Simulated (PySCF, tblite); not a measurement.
**C₅H₁₁AlSi: geometry, infrared bands and NMR shifts**

What infrared bands and NMR shifts should C₅H₁₁AlSi (`CCC#[C][AlH][CH2][SiH3]`) show?

Computed with tblite 0.8.0 and PySCF 2.14.0, with density-fitted response routines of our own, on a single molecule in the gas phase. Atoms count from 0, in the outputs and in this text.

## Step 1: The starting structure

18 atoms, charge 0, multiplicity 1; geometry from: force field or distance geometry start.

Bonds of the start (Å): C0–C1 1.51, C1–C2 1.46, C2–C3 1.21, C3–Al4 1.95, Al4–C5 1.99, C5–Si6 1.87, C0–H7 1.11, C0–H8 1.11, C0–H9 1.12, C1–H10 1.12, C1–H11 1.11, Al4–H12 1.60, C5–H13 1.12, C5–H14 1.11, Si6–H15 1.46, Si6–H16 1.47, Si6–H17 1.47.

## Step 2: Geometry optimisation with GFN2-xTB

Job settings and geometry (Å):

```
{"job": {"kind": "relax", "xc": "GFN2-xTB", "basis": "xTB"}, "charge": 0, "multiplicity": 1}
C      2.704700     0.159900    -1.734100
C      2.516400    -1.188700    -1.070800
C      1.272700    -1.237800    -0.304900
C      0.228200    -1.256300     0.300600
Al    -1.440100    -1.292600     1.303600
C     -2.231000     0.420200     1.936000
Si    -2.503700     1.562600     0.481900
H      3.658300     0.180900    -2.293600
H      1.867000     0.350100    -2.441300
H      2.718100     0.970400    -0.967000
H      3.364200    -1.378400    -0.367000
H      2.506100    -1.996000    -1.829800
H     -2.213700    -2.667200     1.547600
H     -1.523500     0.900500     2.651600
H     -3.196400     0.227500     2.444900
H     -1.224700     1.823800    -0.172700
H     -3.075000     2.830300     0.966200
H     -3.436300     0.924100    -0.462900
```

The run is started by

```console
> OMP_NUM_THREADS=1 python probes_run.py task.json out
```

One launch serves the whole session: the jobs run in the order shown.

Log:

```text
step      E/eV     max force
  0    -517.65895    1.229
  1    -517.69170    2.349
  2    -517.72490    0.686
  3    -517.73742    0.219
  4    -517.74501    0.161
  5    -517.74896    0.165
  6    -517.75152    0.128
  7    -517.75371    0.105
  8    -517.75564    0.112
  9    -517.75735    0.101
 10    -517.75868    0.074
 11    -517.75955    0.058
 12    -517.76007    0.052
 13    -517.76040    0.043
 14    -517.76066    0.034
 15    -517.76088    0.032
 16    -517.76108    0.039
 17    -517.76128    0.048
 18    -517.76146    0.040
 19    -517.76163    0.033
 20    -517.76180    0.047
 21    -517.76198    0.047
 22    -517.76219    0.032
 23    -517.76241    0.035
 24    -517.76262    0.046
 25    -517.76281    0.054
 26    -517.76302    0.039
 27    -517.76322    0.031
 28    -517.76339    0.028
 29    -517.76354    0.045
 30    -517.76368    0.043
 31    -517.76381    0.029
 32    -517.76395    0.032
 33    -517.76408    0.033
 34    -517.76420    0.040
 35    -517.76429    0.029
 36    -517.76436    0.020
 37    -517.76443    0.018
 38    -517.76451    0.028
 39    -517.76459    0.027
 40    -517.76466    0.020
 41    -517.76471    0.019
 42    -517.76477    0.023
 43    -517.76485    0.035
 44    -517.76495    0.035
 45    -517.76505    0.022
 46    -517.76515    0.024
 47    -517.76526    0.036
 48    -517.76542    0.052
 49    -517.76560    0.050
 50    -517.76574    0.026
 51    -517.76581    0.019
 52    -517.76586    0.020
 53    -517.76591    0.029
 54    -517.76597    0.026
 55    -517.76602    0.014
 56    -517.76606    0.015
 57    -517.76610    0.021
 58    -517.76615    0.028
 59    -517.76620    0.025
 60    -517.76625    0.016
 61    -517.76629    0.017
 62    -517.76634    0.021
 63    -517.76639    0.021
 64    -517.76643    0.015
 65    -517.76647    0.015
 66    -517.76651    0.021
 67    -517.76657    0.033
 68    -517.76665    0.038
 69    -517.76674    0.030
 70    -517.76681    0.018
 71    -517.76686    0.017
 72    -517.76691    0.021
 73    -517.76697    0.023
 74    -517.76704    0.018
 75    -517.76710    0.014
 76    -517.76713    0.014
 77    -517.76717    0.019
 78    -517.76723    0.028
 79    -517.76731    0.030
 80    -517.76741    0.020
 81    -517.76748    0.016
 82    -517.76752    0.015
 83    -517.76755    0.016
 84    -517.76760    0.018
 85    -517.76766    0.017
 86    -517.76773    0.020
 87    -517.76778    0.019
 88    -517.76783    0.015
 89    -517.76789    0.016
 90    -517.76794    0.014
 91    -517.76797    0.017
 92    -517.76801    0.018
 93    -517.76807    0.018
 94    -517.76813    0.022
 95    -517.76821    0.018
 96    -517.76827    0.022
 97    -517.76833    0.024
 98    -517.76837    0.020
 99    -517.76841    0.013
100    -517.76846    0.011
101    -517.76850    0.013
102    -517.76854    0.014
103    -517.76857    0.017
104    -517.76861    0.020
105    -517.76865    0.043
106    -517.76871    0.034
107    -517.76878    0.026
108    -517.76891    0.013
109    -517.76894    0.013
110    -517.76898    0.016
111    -517.76901    0.016
112    -517.76906    0.013
113    -517.76911    0.014
114    -517.76915    0.012
115    -517.76918    0.012
116    -517.76919    0.010
```

Hardware: 1 thread of Arm Neoverse V1, shared host.

Along the way: (not every step is listed)

| step | energy from step 0 (eV) | largest force (eV/Å) |
| --- | --- | --- |
| 0 | 0.0000 | 1.2294 |
| 1 | -0.0327 | 2.3493 |
| 2 | -0.0660 | 0.6863 |
| 3 | -0.0785 | 0.2187 |
| 4 | -0.0861 | 0.1610 |
| 5 | -0.0900 | 0.1652 |
| 6 | -0.0926 | 0.1280 |
| 7 | -0.0948 | 0.1047 |
| 8 | -0.0967 | 0.1116 |
| 18 | -0.1025 | 0.0400 |
| 28 | -0.1044 | 0.0276 |
| 38 | -0.1056 | 0.0281 |
| 48 | -0.1065 | 0.0515 |
| 58 | -0.1072 | 0.0284 |
| 68 | -0.1077 | 0.0375 |
| 78 | -0.1083 | 0.0277 |
| 88 | -0.1089 | 0.0148 |
| 98 | -0.1094 | 0.0199 |
| 108 | -0.1100 | 0.0126 |
| 111 | -0.1101 | 0.0161 |
| 112 | -0.1101 | 0.0135 |
| 113 | -0.1102 | 0.0139 |
| 114 | -0.1102 | 0.0120 |
| 115 | -0.1102 | 0.0119 |
| 116 | -0.1102 | 0.0095 |

Distances of close pairs at the start and the end, largest changes first:

| bond | before (Å) | after (Å) | change (Å) |
| --- | --- | --- | --- |
| Al4–H12 | 1.596 | 1.551 | -0.045 |
| C5–Si6 | 1.869 | 1.905 | +0.036 |
| C0–H9 | 1.116 | 1.088 | -0.028 |
| C0–H8 | 1.113 | 1.088 | -0.025 |
| C1–H10 | 1.118 | 1.095 | -0.023 |
| C0–H7 | 1.106 | 1.088 | -0.018 |
| C5–H13 | 1.115 | 1.099 | -0.016 |
| C0–C1 | 1.515 | 1.530 | +0.015 |

The end geometry stands in the next job.

## Step 3: Harmonic vibrations with GFN2-xTB

Job settings and geometry (Å):

```
{"job": {"kind": "ir", "xc": "GFN2-xTB", "basis": "xTB"}, "charge": 0, "multiplicity": 1}
C      2.792342     0.091019    -1.790209
C      2.565371    -1.263786    -1.116537
C      1.337236    -1.267567    -0.343324
C      0.305133    -1.245378     0.300791
Al    -1.336158    -1.220670     1.332637
C     -2.334209     0.395996     1.930671
Si    -2.618845     1.674643     0.547512
H      3.715329     0.074808    -2.366056
H      1.967885     0.324839    -2.460223
H      2.860121     0.879258    -1.043520
H      3.403899    -1.492864    -0.450948
H      2.510822    -2.051917    -1.874335
H     -1.940159    -2.601863     1.696619
H     -1.823109     0.908952     2.757178
H     -3.313072     0.092741     2.331450
H     -1.339135     2.151877     0.015864
H     -3.374047     2.825889     1.062530
H     -3.388167     1.057029    -0.541754
```

Log:

```text
mode    cm-1     km/mol
  1     -14.9      0.21
  2      19.2      0.49
  3      41.3      1.68
  4      73.7      0.93
  5      92.0      0.56
  6      94.9      0.23
  7     166.9      2.58
  8     195.6      0.07
  9     218.0      8.98
 10     333.1      0.30
 11     377.0     19.15
 12     421.1     24.95
 13     477.2     22.34
 14     490.7     27.68
 15     526.8     14.23
 16     540.5     77.08
 17     613.6    142.71
 18     682.4    655.98
 19     750.9     68.02
 20     785.8    174.61
 21     793.8    170.75
 22     800.8    461.34
 23     808.7      9.06
 24     918.7     19.16
 25     943.0      6.95
 26     996.8     87.08
 27    1067.0      0.04
 28    1076.6      5.54
 29    1092.7      7.56
 30    1225.4      0.48
 31    1309.3      2.86
 32    1403.5      1.81
 33    1409.2      0.64
 34    1450.1      0.90
 35    1495.6      2.90
 36    1502.5      2.97
 37    1754.7    411.72
 38    2200.5    428.33
 39    2206.8    332.04
 40    2229.0    182.71
 41    2238.3    287.35
 42    2855.3     49.10
 43    2873.9     23.21
 44    2934.8     28.01
 45    2950.9     36.85
 46    3031.2     55.90
 47    3036.5     39.21
 48    3041.9     20.57
```

The strongest bands and the atoms that carry them (share of the mass-weighted mode):

| cm⁻¹ | km/mol | atoms |
| --- | --- | --- |
| 682 | 656.0 | H12 35 %, Al4 27 %, C5 17 % |
| 786 | 174.6 | H17 46 %, H15 41 % |
| 801 | 461.3 | H16 33 %, H17 27 %, H15 24 %, Si6 12 % |
| 1755 | 411.7 | H12 96 % |
| 2200 | 428.3 | H17 76 %, H16 20 % |
| 2207 | 332.0 | H16 76 %, H17 20 % |
| 2229 | 182.7 | C2 55 %, C3 44 % |
| 2238 | 287.4 | H15 95 % |

## Step 4: Shielding tensors: PBE0/pcSseg-1

Same as in step 3 but for these lines:

```diff
@@ -1,2 +1,2 @@
-{"job": {"kind": "ir", "xc": "GFN2-xTB", "basis": "xTB"}, "charge": 0, "multiplicity": 1}
+{"job": {"kind": "nmr", "xc": "PBE0", "basis": "pcSseg-1"}, "charge": 0, "multiplicity": 1}
 C      2.792342     0.091019    -1.790209
```

Level: GIAO PBE0/pcSseg-1 NMR shielding, non-relativistic, gas phase.

Log:

```text
coarse grid: 15504 points
cycle   1  E = -728.3766312507  dE =  3.020e-01  |g| = 5.410e-01  |ddm| = 3.916e+00
cycle   2  E = -728.3490386972  dE =  2.759e-02  |g| = 6.207e-01  |ddm| = 1.323e+00
cycle   3  E = -728.4506763603  dE = -1.016e-01  |g| = 1.283e-01  |ddm| = 6.767e-01
cycle   4  E = -728.4543051247  dE = -3.629e-03  |g| = 5.657e-02  |ddm| = 1.325e-01
cycle   5  E = -728.4550908086  dE = -7.857e-04  |g| = 1.336e-02  |ddm| = 4.973e-02
cycle   6  E = -728.4551368290  dE = -4.602e-05  |g| = 3.159e-03  |ddm| = 1.700e-02
cycle   7  E = -728.4551395356  dE = -2.707e-06  |g| = 4.487e-04  |ddm| = 3.817e-03
final grid: 138952 points
cycle   8  E = -728.4968092634  dE = -2.465e-05  |g| = 7.015e-03  |ddm| = 4.671e-02
cycle   9  E = -728.4968031613  dE =  6.102e-06  |g| = 8.508e-03  |ddm| = 1.425e-02
cycle  10  E = -728.4968215895  dE = -1.843e-05  |g| = 1.735e-03  |ddm| = 7.377e-03
cycle  11  E = -728.4968223328  dE = -7.433e-07  |g| = 3.516e-04  |ddm| = 1.517e-03
cycle  12  E = -728.4968223598  dE = -2.693e-08  |g| = 1.148e-04  |ddm| = 3.479e-04
cycle  13  E = -728.4968223633  dE = -3.576e-09  |g| = 1.985e-05  |ddm| = 1.272e-04
cycle  14  E = -728.4968223634  dE = -9.095e-11  |g| = 3.741e-06  |ddm| = 2.783e-05
converged SCF energy = -728.4968223634

GIAO shielding tensors (ppm)
atom      isotropic    diamagn.    paramagn.     s11        s22        s33       span
  0 C      169.775     248.111     -78.336    156.988    165.934    186.403     29.415
  1 C      169.476     252.119     -82.644    158.999    167.943    181.486     22.488
  2 C       60.416     272.764    -212.348    -44.273    -35.927    261.448    305.721
  3 C       90.402     253.233    -162.830      2.172     11.623    257.412    255.240
  4 Al     325.544     799.420    -473.876    239.213    352.487    384.933    145.720
  5 C      195.113     256.425     -61.312    182.283    200.939    202.117     19.835
  6 Si     427.884     880.298    -452.414    396.702    417.128    469.821     73.119
  7 H       30.625      27.409       3.216     26.151     27.700     38.023     11.872
  8 H       30.376      31.454      -1.078     26.820     28.819     35.489      8.669
  9 H       30.368      31.431      -1.063     26.833     28.791     35.480      8.646
 10 H       29.264      28.624       0.640     24.180     28.278     35.335     11.155
 11 H       29.249      28.611       0.638     24.104     28.288     35.356     11.253
 12 H       26.613      29.804      -3.191     23.108     24.993     31.738      8.630
 13 H       31.993      31.815       0.178     27.715     28.523     39.740     12.024
 14 H       31.540      28.718       2.822     26.834     28.544     39.242     12.408
 15 H       27.582      31.208      -3.625     23.846     26.808     32.093      8.246
 16 H       27.507      28.966      -1.459     23.877     25.233     33.411      9.534
 17 H       27.765      30.225      -2.460     24.832     25.844     32.619      7.786
```

It took 32 s on 1 thread of Arm Neoverse V1, shared host; peak memory 0.84 GiB.

The references, computed at this level on geometries of the same kind, shield at (ppm): 1H TMS 31.72, 13C TMS 186.9, 29Si TMS 349.2, 27Al AlH4- 490.0. Their shielding less the atom's gives the shift. The references are single molecules in the gas phase. Shifts against hydride references such as AlH4− lie on their own scale. Atoms listed in one row are averaged.

| atoms | environment | σ (ppm) | δ (ppm) |
| --- | --- | --- | --- |
| C2 | alkyne carbon | 60.4 | 126.5 |
| C3 | alkyne carbon | 90.4 | 96.5 |
| C1 | propargylic sp3 CH2 | 169.5 | 17.4 |
| C0 | methyl carbon | 169.8 | 17.1 |
| C5 | sp3 CH2 bonded to Al and Si | 195.1 | -8.2 |
| H12 | hydrogen on an aluminium bonded to 2 C | 26.61 | 5.10 |
| H15, H16, H17 | hydrogen on a silicon bonded to C | 27.62 | 4.10 |
| H10, H11 | hydrogen on a propargylic sp3 CH2 | 29.26 | 2.46 |
| H7, H8, H9 | hydrogen on a methyl carbon | 30.46 | 1.26 |
| H13, H14 | hydrogen on an sp3 CH2 bonded to Al and Si | 31.77 | -0.05 |
| Al4 | aluminium bonded to 2 C, H | 325.5 | 164.4 |
| Si6 | silicon bonded to C, 3 H | 427.9 | -78.7 |

The run also stored atomic charges by several schemes (e):

| atoms | Mulliken | IAO | Hirshfeld | ESP fit |
| --- | --- | --- | --- | --- |
| C0 | -0.28 | -0.41 | -0.11 | -0.21 |
| C1 | -0.21 | -0.27 | -0.05 | 0.21 |
| C2 | 0.12 | 0.01 | -0.02 | -0.03 |
| C3 | -0.55 | -0.43 | -0.26 | -0.59 |
| Al4 | 0.82 | 0.88 | 0.54 | 1.02 |
| C5 | -0.92 | -0.89 | -0.30 | -0.71 |
| Si6 | 0.47 | 0.60 | 0.30 | 0.62 |

Mayer bond orders: C0–C1 1.05, C1–C2 1.09, C2–C3 2.31, C3–Al4 1.04, Al4–C5 0.84, C5–Si6 0.94.

## Step 5: Summary of results

| quantity | value |
| --- | --- |
| strongest single infrared mode (GFN2-xTB) | 682 cm⁻¹, 656 km/mol |
| zero-point energy (GFN2-xTB) | 80.8 kcal/mol |
| 13C shifts against TMS (PBE0/pcSseg-1) | 126.5, 96.5, 17.4, 17.1, -8.2 ppm |
| 1H shifts against TMS (PBE0/pcSseg-1, means over atoms taken as alike) | 5.10, 4.10, 2.46, 1.26, -0.05 ppm |
| 27Al shifts against AlH4- (PBE0/pcSseg-1) | 164.4 ppm |
| 29Si shifts against TMS (PBE0/pcSseg-1) | -78.7 ppm |

**Reading.** Relaxing lowered the energy by 0.110 eV in 116 steps; the close pair that moved most is Al4–H12, from 1.596 to 1.551 Å. The lowest mode is slightly imaginary (15i cm⁻¹), a soft motion within the noise of the Hessian, so the minimum is not strictly shown. The strongest single mode, at 682 cm⁻¹, is carried by H12, Al4, C5. Unscaled tight-binding wavenumbers are off by several per cent, some by more. Its intensities can rank the bands wrongly. At PBE0/pcSseg-1: Shielding is most anisotropic at C2 (span 306 ppm, paramagnetic term -212 ppm).
